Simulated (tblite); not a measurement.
# C6H13AsBN: the cost of one run

The runs use tblite 0.8.0 and PySCF 2.14.0, with density-fitted response routines of our own; the level of theory stands in each step. All values are computed, except where a source is named. Atoms count from 0, in the outputs and in this text.

## (1) Starting geometry

22 atoms, charge 0, multiplicity 1; geometry from: force field or distance geometry start.

Bonds of the start (Å): C0–C1 1.20, C1–B2 1.55, B2–N3 1.54, B2–As4 2.05, As4–C5 1.97, As4–C6 1.97, C6–C7 1.50, C7–C8 1.33, C0–H9 1.06, B2–H10 1.18, N3–H11 1.05, N3–H12 1.06, As4–H13 1.57, C5–H14 1.10, C5–H15 1.10, C5–H16 1.11, C6–H17 1.12, C6–H18 1.10, C7–H19 1.09, C8–H20 1.09, C8–H21 1.08.

## (2) Relaxing the molecule with GFN2-xTB

Job settings and geometry (Å):

```
{"job": {"kind": "relax", "xc": "GFN2-xTB", "basis": "xTB"}, "charge": 0, "multiplicity": 1}
C     -1.046600     2.693200     1.219700
C     -1.191100     1.515500     1.034400
B     -1.340300    -0.013000     0.819700
N     -2.822900    -0.324800     0.520100
As    -0.190600    -0.576500    -0.775000
C     -0.371100    -2.536400    -0.777200
C      1.649300    -0.422800    -0.077900
C      2.045200     1.017500     0.092300
C      2.210000     1.812800    -0.964900
H     -0.943100     3.735300     1.379200
H     -0.990600    -0.596300     1.789000
H     -2.902900    -1.370400     0.409800
H     -3.377800    -0.095300     1.395500
H     -0.338100     0.036600    -2.215200
H     -1.388100    -2.808400    -1.108800
H      0.380200    -2.974500    -1.452200
H     -0.193800    -2.918600     0.254600
H      1.690800    -0.939000     0.912300
H      2.353600    -0.931900    -0.758200
H      2.213200     1.406800     1.092600
H      2.491000     2.857900    -0.815000
H      2.053200     1.451800    -1.975500
```

Command:

```bash
$ OMP_NUM_THREADS=1 python probes_run.py task.json out
```

This one command runs all jobs of the session in turn.

**Question.** How long does this first job take on 1 thread of Arm Neoverse V1, shared host, and how much memory does it need?

About 1.9 s, with a peak of 0.18 GiB.
